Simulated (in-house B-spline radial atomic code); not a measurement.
# Mt⁶⁺: excited configurations in jj coupling, part 2 of 2

Aim: the energies of several excited configurations of Mt⁶⁺ above a reference configuration, each from its own self-consistent run.

Calculated with an in-house B-spline radial atomic code; Dirac-Coulomb Hartree-Fock. Aim: the energies of several excited configurations of Mt⁶⁺ above a reference configuration, each from its own self-consistent run. Earlier steps stand in the parts before.

## (5) Configuration 1s2 2s2 2p6 3s2 3p6 3d10 4s2 4p6 4d10 4f14 5s2 5p6 5d10 5f14 6s2 6p-1 6p+4 6d-2 6d+1 10f+1

Settings, as recorded:

```ini
Z = 109
electrons = 103.0
configuration = 1s2 2s2 2p6 3s2 3p6 3d10 4s2 4p6 4d10 4f14 5s2 5p6 5d10 5f14 6s2 6p-1 6p+4 6d-2 6d+1 10f+1
hamiltonian = dirac
method = hf
spin_polarised = False
nucleus = fermi
rms_radius = 6.019619753085271
mass_number = 277
atomic_mass = 277.153525
speed_of_light = 137.035999084
```

From the record:

```text
status: converged
scf [iteration, energy, orbital gradient]:
  - [1, -43894.231077, 3.62]
  - [2, -43909.4746044, 0.439]
  - [3, -43912.3472431, 0.124]
  - [4, -43912.5191187, 0.0536]
  - [5, -43912.5400892, 0.0122]
  - [6, -43912.5417672, 0.00275]
  - [7, -43912.5418665, 0.000678]
  - [8, -43912.541877, 6.36e-05]
  - [9, -43912.541877, 2.18e-06]
  - [10, -43912.541877, 1.64e-07]
energy [hartree]: {"total": -43912.541877, "kinetic": 60775.8030269, "nuclear": -119525.545227, "coulomb": 15473.1911912, "exact_exchange": -635.990868188}
breit [hartree]: {"gaunt": 79.6159, "retardation": -8.12849, "frequency_dependence": -2.259013}
qed [hartree]: {"self_energy": 74.95147, "uehling": -25.33922, "wichmann_kroll": 1.575495}
recoil [hartree]: 0.04352467
total_with_corrections [hartree]: -43792.0822089
orbitals [hartree, bohr; first row names the columns]:
  - ["name", "occ", "eps", "<r>"]
  - ["1s1/2", 2.0, -6574.503, 0.010342]
  - ["2s1/2", 2.0, -1329.0321, 0.042439]
  - ["2p1/2", 2.0, -1290.4507, 0.033253]
  - ["2p3/2", 4.0, -948.58937, 0.046069]
  - ["3s1/2", 2.0, -359.50577, 0.11201]
  - ["3p1/2", 2.0, -341.32584, 0.10394]
  - ["3p3/2", 4.0, -258.60035, 0.1267]
  - ["3d3/2", 4.0, -230.74438, 0.10831]
  - ["3d5/2", 6.0, -216.19981, 0.1146]
  - ["4s1/2", 2.0, -105.3366, 0.24068]
  - ["4p1/2", 2.0, -96.571759, 0.23664]
  - ["4p3/2", 4.0, -73.052255, 0.27767]
  - ["4d3/2", 4.0, -59.469625, 0.26968]
  - ["4d5/2", 6.0, -55.536934, 0.28099]
  - ["4f5/2", 6.0, -37.708611, 0.26087]
  - ["4f7/2", 8.0, -36.579842, 0.26613]
  - ["5s1/2", 2.0, -29.697715, 0.48241]
  - ["5p1/2", 2.0, -25.792213, 0.49294]
  - ["5p3/2", 4.0, -19.296581, 0.57328]
  - ["5d3/2", 4.0, -13.549711, 0.61121]
  - ["5d5/2", 6.0, -12.590897, 0.63768]
  - ["5f5/2", 6.0, -5.7801824, 0.75319]
  - ["5f7/2", 8.0, -5.595547, 0.7697]
  - ["6s1/2", 2.0, -7.9585348, 0.99765]
  - ["6p1/2", 1.0, -6.6243735, 1.0611]
  - ["6p3/2", 4.0, -5.0975069, 1.255]
  - ["6d3/2", 2.0, -3.3966397, 1.517]
  - ["6d5/2", 1.0, -3.2970142, 1.5716]
  - ["10f7/2", 1.0, -0.37749593, 13.098]
sum_r [bohr^k]: {"-1": 1097.236, "1": 57.91148, "2": 230.2657}
energy_minus_base [hartree]: 5.68422824
energy_minus_base_with_corrections [hartree]: 5.65985005
```

It took 1.7 s on 1 thread, shared host.

## (6) Run with 1s2 2s2 2p6 3s2 3p6 3d10 4s2 4p6 4d10 4f14 5s2 5p6 5d10 5f14 6s2 6p-1 6p+4 6d-2 6d+1 7s1

Settings, as recorded:

```ini
Z = 109
electrons = 103.0
configuration = 1s2 2s2 2p6 3s2 3p6 3d10 4s2 4p6 4d10 4f14 5s2 5p6 5d10 5f14 6s2 6p-1 6p+4 6d-2 6d+1 7s1
hamiltonian = dirac
method = hf
spin_polarised = False
nucleus = fermi
rms_radius = 6.019619753085271
mass_number = 277
atomic_mass = 277.153525
speed_of_light = 137.035999084
```

From the record:

```text
status: converged
scf [iteration, energy, orbital gradient]:
  - [1, -43896.9114006, 3.62]
  - [2, -43911.5636627, 0.496]
  - [3, -43914.6104554, 0.124]
  - [4, -43914.7848008, 0.0536]
  - [5, -43914.8056527, 0.0125]
  - [6, -43914.807397, 0.00253]
  - [7, -43914.8074814, 0.000771]
  - [8, -43914.8074943, 5.25e-05]
  - [9, -43914.8074944, 1.86e-06]
  - [10, -43914.8074944, 2.95e-07]
energy [hartree]: {"total": -43914.8074943, "kinetic": 60779.5148181, "nuclear": -119570.770109, "coulomb": 15512.5611913, "exact_exchange": -636.113394787}
breit [hartree]: {"gaunt": 79.61904, "retardation": -8.128813, "frequency_dependence": -2.258786}
qed [hartree]: {"self_energy": 74.95663, "uehling": -25.3412, "wichmann_kroll": 1.575606}
recoil [hartree]: 0.04352504
total_with_corrections [hartree]: -43794.3414853
orbitals [hartree, bohr; first row names the columns]:
  - ["name", "occ", "eps", "<r>"]
  - ["1s1/2", 2.0, -6574.104, 0.010342]
  - ["2s1/2", 2.0, -1328.6403, 0.042439]
  - ["2p1/2", 2.0, -1290.0564, 0.033253]
  - ["2p3/2", 4.0, -948.19667, 0.046069]
  - ["3s1/2", 2.0, -359.11719, 0.11201]
  - ["3p1/2", 2.0, -340.93571, 0.10394]
  - ["3p3/2", 4.0, -258.21045, 0.1267]
  - ["3d3/2", 4.0, -230.35411, 0.10831]
  - ["3d5/2", 6.0, -215.80962, 0.1146]
  - ["4s1/2", 2.0, -104.94966, 0.24067]
  - ["4p1/2", 2.0, -96.183005, 0.23664]
  - ["4p3/2", 4.0, -72.663891, 0.27768]
  - ["4d3/2", 4.0, -59.080764, 0.26969]
  - ["4d5/2", 6.0, -55.148283, 0.28099]
  - ["4f5/2", 6.0, -37.31974, 0.26087]
  - ["4f7/2", 8.0, -36.190908, 0.26614]
  - ["5s1/2", 2.0, -29.314485, 0.48238]
  - ["5p1/2", 2.0, -25.406039, 0.49298]
  - ["5p3/2", 4.0, -18.911866, 0.57341]
  - ["5d3/2", 4.0, -13.164942, 0.61136]
  - ["5d5/2", 6.0, -12.206707, 0.63785]
  - ["5f5/2", 6.0, -5.3981095, 0.75402]
  - ["5f7/2", 8.0, -5.213664, 0.77068]
  - ["6s1/2", 2.0, -7.5914129, 0.99791]
  - ["6p1/2", 1.0, -6.2514218, 1.0636]
  - ["6p3/2", 4.0, -4.7363578, 1.2639]
  - ["6d3/2", 2.0, -3.0497487, 1.539]
  - ["6d5/2", 1.0, -2.9542921, 1.5966]
  - ["7s1/2", 1.0, -2.6504795, 2.0896]
sum_r [bohr^k]: {"-1": 1097.651, "1": 47.02587, "2": 42.98033}
energy_minus_base [hartree]: 3.41861092
energy_minus_base_with_corrections [hartree]: 3.40057358
```

It took 1.4 s on 1 thread, shared host.

## (7) 1s2 2s2 2p6 3s2 3p6 3d10 4s2 4p6 4d10 4f14 5s2 5p6 5d10 5f-6 5f+7 6s2 6p6 6d+3 7s1

Settings, as recorded:

```ini
Z = 109
electrons = 103.0
configuration = 1s2 2s2 2p6 3s2 3p6 3d10 4s2 4p6 4d10 4f14 5s2 5p6 5d10 5f-6 5f+7 6s2 6p6 6d+3 7s1
hamiltonian = dirac
method = hf
spin_polarised = False
nucleus = fermi
rms_radius = 6.019619753085271
mass_number = 277
atomic_mass = 277.153525
speed_of_light = 137.035999084
```

From the record:

```text
status: converged
scf [iteration, energy, orbital gradient]:
  - [1, -43897.1939705, 3.61]
  - [2, -43912.5538542, 0.494]
  - [3, -43915.5169877, 0.126]
  - [4, -43915.6982576, 0.0536]
  - [5, -43915.7196707, 0.0117]
  - [6, -43915.7214582, 0.00283]
  - [7, -43915.7215762, 0.000654]
  - [8, -43915.7215838, 4.62e-05]
  - [9, -43915.7215838, 1.42e-06]
  - [10, -43915.7215838, 2.36e-07]
energy [hartree]: {"total": -43915.7215838, "kinetic": 60786.8616685, "nuclear": -119560.904255, "coulomb": 15494.2533308, "exact_exchange": -635.932328459}
breit [hartree]: {"gaunt": 79.64803, "retardation": -8.131883, "frequency_dependence": -2.25816}
qed [hartree]: {"self_energy": 74.9645, "uehling": -25.34403, "wichmann_kroll": 1.575811}
recoil [hartree]: 0.0435082
total_with_corrections [hartree]: -43795.2238094
orbitals [hartree, bohr; first row names the columns]:
  - ["name", "occ", "eps", "<r>"]
  - ["1s1/2", 2.0, -6574.2299, 0.010342]
  - ["2s1/2", 2.0, -1328.8244, 0.042439]
  - ["2p1/2", 2.0, -1290.2332, 0.033253]
  - ["2p3/2", 4.0, -948.38793, 0.04607]
  - ["3s1/2", 2.0, -359.339, 0.11201]
  - ["3p1/2", 2.0, -341.16376, 0.10394]
  - ["3p3/2", 4.0, -258.43018, 0.12671]
  - ["3d3/2", 4.0, -230.5749, 0.10831]
  - ["3d5/2", 6.0, -216.02666, 0.1146]
  - ["4s1/2", 2.0, -105.16847, 0.24066]
  - ["4p1/2", 2.0, -96.40732, 0.23661]
  - ["4p3/2", 4.0, -72.878335, 0.27766]
  - ["4d3/2", 4.0, -59.290637, 0.2697]
  - ["4d5/2", 6.0, -55.363832, 0.28093]
  - ["4f5/2", 6.0, -37.538806, 0.26081]
  - ["4f7/2", 8.0, -36.396772, 0.26636]
  - ["5s1/2", 2.0, -29.511281, 0.48195]
  - ["5p1/2", 2.0, -25.612653, 0.49205]
  - ["5p3/2", 4.0, -19.076835, 0.57247]
  - ["5d3/2", 4.0, -13.337797, 0.61111]
  - ["5d5/2", 6.0, -12.33423, 0.63581]
  - ["5f5/2", 6.0, -5.5458743, 0.74643]
  - ["5f7/2", 7.0, -5.3499224, 0.76612]
  - ["6s1/2", 2.0, -7.7533386, 0.99283]
  - ["6p1/2", 2.0, -6.2380388, 1.052]
  - ["6p3/2", 4.0, -4.8506365, 1.2572]
  - ["6d5/2", 3.0, -2.9921613, 1.583]
  - ["7s1/2", 1.0, -2.6723234, 2.0761]
sum_r [bohr^k]: {"-1": 1097.561, "1": 47.2235, "2": 43.41964}
energy_minus_base [hartree]: 2.50452142
energy_minus_base_with_corrections [hartree]: 2.51824952
```

Run time: 1.4 s. Hardware: 1 thread, shared host.

## (8) Energies above the reference

The summary covers parts 1 to 2.

| net move | configuration | energy above the reference (eV) | with Breit, QED, recoil (eV) | largest <r> (bohr) |
| --- | --- | --- | --- | --- |
| 6d3/2 → 7g7/2 | 1s2 2s2 2p6 3s2 3p6 3d10 4s2 4p6 4d10 4f14 5s2 5p6 5d10 5f14 6s2 6p6 6d-2 7g-1 | 65.306 | 65.283 | 8.50 |
| 5f7/2, 3×6d3/2 → 3×6d5/2, 7s | 1s2 2s2 2p6 3s2 3p6 3d10 4s2 4p6 4d10 4f14 5s2 5p6 5d10 5f-6 5f+7 6s2 6p6 6d+3 7s1 | 68.151 | 68.525 | 2.08 |
| 6d3/2, 6p1/2 → 6d5/2, 7s | 1s2 2s2 2p6 3s2 3p6 3d10 4s2 4p6 4d10 4f14 5s2 5p6 5d10 5f14 6s2 6p-1 6p+4 6d-2 6d+1 7s1 | 93.025 | 92.534 | 2.09 |
| 5f7/2, 6d3/2 → 10g9/2, 6d5/2 | 1s2 2s2 2p6 3s2 3p6 3d10 4s2 4p6 4d10 4f14 5s2 5p6 5d10 5f-6 5f+7 6s2 6p6 6d-2 6d+1 10g+1 | 126.80 | 127.07 | 19.0 |
| 6d3/2, 6p1/2 → 10f7/2, 6d5/2 | 1s2 2s2 2p6 3s2 3p6 3d10 4s2 4p6 4d10 4f14 5s2 5p6 5d10 5f14 6s2 6p-1 6p+4 6d-2 6d+1 10f+1 | 154.68 | 154.01 | 13.1 |
| 5d3/2 → 10s | 1s2 2s2 2p6 3s2 3p6 3d10 4s2 4p6 4d10 4f14 5s2 5p6 5d-3 5d+6 5f14 6s2 6p6 6d-3 10s1 | 326.21 | 325.79 | 8.15 |

The lowest of them is 6d3/2 → 7g7/2 at 65.306 eV and the highest 5d3/2 → 10s at 326.21 eV. Koopmans' estimate of the ionisation threshold is 79.949 eV; 4 configurations exceed it by over 2 % and could autoionise. Two partly filled shells share a symmetry and can mix in the average, which may lower the energy, for: 5d3/2 → 10s. These are averages over configurations, without correlation, not spectroscopic levels.
